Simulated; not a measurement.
# HfPtPbAu2: a trial structure relaxed

Where does this trial cell of HfPtPbAu2 go when cell and atoms are let free?

Method: DFT PBE, scalar-relativistic, plane waves, PAW.

### Step 1. Starting point

Symmetry: P3m1, No. 156, trigonal system. Conventional cell: a = 3.103 Å, b = 3.103 Å, c = 12.262 Å, α = 90.00°, β = 90.00°, γ = 120.00°. Hf (site symmetry 3m) has 3 Au at 2.98 Å and 6 Hf at 3.10 Å in its first shell of neighbours. Around Pt (site symmetry 3m) lie 6 Au at 2.78 Å and 6 Pt at 3.10 Å. Pb (site symmetry 3m) has 6 Pb at 3.10 Å and 3 Au at 3.23 Å and 3 Hf at 3.44 Å in its first shell of neighbours. Au (site symmetry 3m) has 3 Pt at 2.78 Å and 6 Au at 3.10 Å in its first shell of neighbours. Au (site symmetry 3m) is surrounded by 3 Pt at 2.78 Å and 3 Hf at 2.98 Å and 6 Au at 3.10 Å.

As a file:

```
CELL_PARAMETERS angstrom
3.10304 0.00000 0.00000
-1.55152 2.68732 0.00000
0.00000 0.00000 12.26235
ATOMIC_POSITIONS crystal
Hf 0.00000 0.00000 0.00000
Pt 0.33333 0.66667 0.63222
Pb 0.33333 0.66667 0.23921
Au 0.66667 0.33333 0.45887
Au 0.66667 0.33333 0.80558
```

A structure generator made this guess: close-packed layers stacked ABCBC|A (P3m1, No. 156). Its size is a rough estimate.

### Step 2. Probe: one point on a coarse mesh

Contents of input.yaml:

```yaml
crystal:
  lattice:
    - [3.1030448, 0.0, 0.0]
    - [-1.5515224, 2.68731563, 0.0]
    - [0.0, 0.0, 12.26234784]
  atoms:
    - { symbol: Hf, position: [0.0, 0.0, 0.0] }
    - { symbol: Pt, position: [0.33333333, 0.66666667, 0.63222198] }
    - { symbol: Pb, position: [0.33333333, 0.66666667, 0.23920862] }
    - { symbol: Au, position: [0.66666667, 0.33333333, 0.45886635] }
    - { symbol: Au, position: [0.66666667, 0.33333333, 0.80557761] }
basis:
  ecutwfc: 420
kpoints:
  mp_grid: { grid: [6, 6, 2] }
hamiltonian:
  xc: pbe
scf:
  occupations: { method: gaussian, width: 0.1 }
  lower_state_search: "off"
output:
  forces: true
  stress: true
  eigenvalues: true
```

On the command line:

```console
$ dft run input.yaml --threads 1 --pin off --max-ram 2560MiB --backend cpu --events-out ev --progress --plain --runs-dir out
```

The program printed (excerpt; [...] marks lines left out):

```text
Warning: RAYON_NUM_THREADS=1 ignored (pool sized by the plan → 1); use --threads N
[...]
Pseudopotentials: kind: paw
Pseudopotential: Hf, paw, valence charge 26, recommended cutoff 420 eV (normal), Hf.paw
Pseudopotential: Pt, paw, valence charge 18, recommended cutoff 420 eV (normal), Pt.paw
Pseudopotential: Pb, paw, valence charge 14, recommended cutoff 420 eV (normal), Pb.paw
Pseudopotential: Au, paw, valence charge 19, recommended cutoff 420 eV (normal), Au.paw
Functional definition: PBE
[...]
Crystal: 5 atoms, lattice volume = 102.254 Å³
Basis set: ecut = 420 eV, 1985 PW (Γ), exchange–correlation on 48×48×180 points (8 copies of the dense FFT grid, shifted against one another)
[...]
SCF converged after 11 iterations
Free energy (F): -66448.790109 eV
[...]
E sigma→0 (E₀):  -66448.777585 eV
Entropy (-TS):   -0.025049 eV (-5.010 meV/atom)
Fermi energy:    17.585513 eV
[...]
--- Forces (eV/Å), atoms counted from 1 ---
  atom   1  Hf    -0.00000000    -0.00000000    -0.20396601
  atom   2  Pt    -0.00000000     0.00000000    -0.14962841
  atom   3  Pb     0.00000000    -0.00000000    -0.14441037
  atom   4  Au    -0.00000000    -0.00000000    -0.66863854
  atom   5  Au     0.00000000    -0.00000000     1.16680820
[...]
--- Stress (GPa, compression-positive) ---
        2.295041       0.000000       0.000000
        0.000000       2.295041      -0.000000
        0.000000      -0.000000       0.128260
  P = ⅓ Tr σ = 1.5728 GPa (15.728 kbar)
--- Band table (eV; the first three rows and the last of 14) ---
[...]
```

Run time: 15 s. Hardware: 1 thread of Arm Neoverse N1, shared host; peak memory 0.41 GiB.

From the probe: pressure 1.6 GPa, largest force 1.17 eV/Å, gap on this mesh none (metal). A guess like this is first relaxed loosely on the coarse mesh.

(Part 1 of 3 ends here.)
